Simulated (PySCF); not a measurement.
# GeS (germanium sulfide): levels of theory compared

We compute a comparison of 6 runs (HF/3-21G, B2PLYP/aug-cc-pVTZ, BLYP/aug-cc-pVTZ, CAM-B3LYP/aug-cc-pVTZ, SCS-MP2/aug-cc-pVTZ, CCSD(T)/aug-cc-pVTZ) of GeS (germanium sulfide). The job is set up through a Python script.

The calculation is run with PySCF 2.14.0.

1 further run of the same task is left out (set aside as unsound or not needed). Runs told in other sessions of the task aren't counted.

### 1 The molecule

GeS: 2 atoms, total charge 0, spin state singlet. SMILES: `[S+]#[Ge-]`. Geometry: the measured bond length.

Bond lengths: S1–Ge2 2.012 Å.

### 2 The energy at HF/3-21G (run 1)

File calc.py:

```python
from pyscf import gto

mol = gto.M(
    atom='''
S        0.000000       0.000000       0.000000
Ge       0.000000       0.000000       2.012086
''',
    spin=0,
    max_memory=1860,
    charge=0,
    basis='3-21g',
    verbose=3,
)

hf = mol.RHF()
hf.conv_tol = 1e-10
hf.kernel()
if not hf.converged:
    hf = hf.newton().run(hf.mo_coeff, hf.mo_occ)

e_tot = hf.e_tot
print('Final energy', e_tot)
```

Run with:

```sh
$ OMP_NUM_THREADS=1 python calc.py
```

The log of the run:

```text
converged SCF energy = -2460.93022246068
Final energy -2460.9302224606763
```

Run time: 0.64 s. Hardware: 1 thread of Arm Neoverse V2, shared host; peak memory 0.12 GiB.

### 3 The energy at B2PLYP/aug-cc-pVTZ (run 2)

File run.py:

```python
from pyscf import gto, dft, mp

mol = gto.Mole()
mol.atom = '''
S      0.000000     0.000000     0.000000
Ge     0.000000     0.000000     2.012086
'''
mol.charge = 0
mol.max_memory = 1860
mol.verbose = 4
mol.spin = 0
mol.basis = 'aug-cc-pvtz'
mol.build()

mf = dft.RKS(mol, xc='0.53*HF + 0.47*B88, 0.73*LYP')
mf.conv_tol = 1e-10
mf.grids.level = 5
mf.kernel()
if not mf.converged:
    mf = mf.newton().run(mf.mo_coeff, mf.mo_occ)

pt = mp.MP2(mf, frozen=14).run()
etot = mf.e_tot + 0.27 * pt.e_corr
print('PT2 part  %.8f' % (0.27 * pt.e_corr))
print('Final energy', etot)
```

Run with:

```sh
$ OMP_NUM_THREADS=1 python run.py
```

The log of the run:

```text
PySCF version 2.14.0

[... 72 lines left out ...]
converged SCF energy = -2474.66407910421
[... 1 line left out ...]
******** <class 'pyscf.mp.mp2.RMP2'> ********
nocc = 10, nmo = 95
frozen orbitals 14
E(RMP2) = -2475.09401910361  E_corr = -0.429939999405497
E(SCS-RMP2) = -2475.07628605437  E_corr = -0.412206950159988
E_corr(same-spin) = -0.119678133607625
E_corr(oppo-spin) = -0.310261865797872
PT2 part  -0.11608380
Final energy -2474.780162904046
```

Run time: 11 s. Hardware: 1 thread of Arm Neoverse V2, shared host; peak memory 0.54 GiB.

Runs 3 to 5 aren't shown in full; the table further down has their settings and results.

### 4 A single-point energy at CCSD(T)/aug-cc-pVTZ (run 6)

File job.py:

```python
from pyscf import gto, cc

molecule = gto.Mole()
molecule.atom = [
    ('S', (0.000000, 0.000000, 0.000000)),
    ('Ge', (0.000000, 0.000000, 2.012086)),
]
molecule.max_memory = 1860
molecule.basis = 'aug-cc-pvtz'
molecule.verbose = 3
molecule.build()

myscf = molecule.RHF()
myscf.conv_tol = 1e-10
myscf.kernel()
if not myscf.converged:
    myscf = myscf.newton().run(myscf.mo_coeff, myscf.mo_occ)

mycc = cc.CCSD(myscf, frozen=14)
mycc.kernel()
e_t = mycc.ccsd_t()
energy = mycc.e_tot + e_t
print(f'total energy: {energy:.8f} hartree')
```

Run with:

```sh
$ OMP_NUM_THREADS=1 python job.py
```

The log of the run:

```text
converged SCF energy = -2472.98949786459
E(CCSD) = -2473.341120267723  E_corr = -0.3516224031296414
CCSD(T) correction = -0.0227655216254062
total energy: -2473.36388579 hartree
```

Run time: 48 s. Hardware: 1 thread of Arm Neoverse V2, shared host; peak memory 0.74 GiB.

### 5 Overview of the runs

```tsv
run	level	frozen core orbitals	integration grid	energy (Eh)	dipole moment (D) of the reference	HOMO energy (eV)	LUMO energy (eV)	wall time
1	HF/3-21G	–	–	-2460.930222	3.64	-10.24	0.35	0.64 s
2	B2PLYP/aug-cc-pVTZ	14	5	-2474.780163	2.47	-8.78	-1.37	11 s
3	BLYP/aug-cc-pVTZ	–	5	-2475.355002	2.00	-6.72	-3.04	9.9 s
4	CAM-B3LYP/aug-cc-pVTZ	–	5	-2475.412650	2.36	-9.20	-1.45	30 s
5	SCS-MP2/aug-cc-pVTZ	14	–	-2473.313852	2.79	-10.27	0.25	3.6 s
6	CCSD(T)/aug-cc-pVTZ	14	–	-2473.363886	2.79	-10.27	0.25	48 s
```

### 6 Summary of results

| quantity | value |
| --- | --- |
| run 6: total energy | -2473.36389 Eh |
| run 6: dipole moment (Hartree–Fock density) | 2.79 D |
| run 6: HOMO energy (Hartree–Fock orbitals) | -10.27 eV |
| run 6: LUMO energy (Hartree–Fock orbitals) | 0.25 eV |
| run 6: HOMO–LUMO gap (Hartree–Fock orbitals) | 10.52 eV |
| run 6: correlation energy (14 core orbitals frozen) | -374.4 mEh |
| run 6: (T) correction | -22.77 mEh |
| run 6: T1 diagnostic | 0.019 |

What this shows: Over runs 1, 2, 3, 4 the dipole moment (its size) runs from 2.00 D (BLYP/aug-cc-pVTZ) to 3.64 D (HF/3-21G). The two ends differ in method and basis. Over runs 1, 2, 3, 4 the HOMO–LUMO gap runs from 3.68 eV (BLYP/aug-cc-pVTZ) to 10.58 eV (HF/3-21G). Totals of different functionals can't be ranked against each other. All runs together took 1.7 min, the longest 48 s.
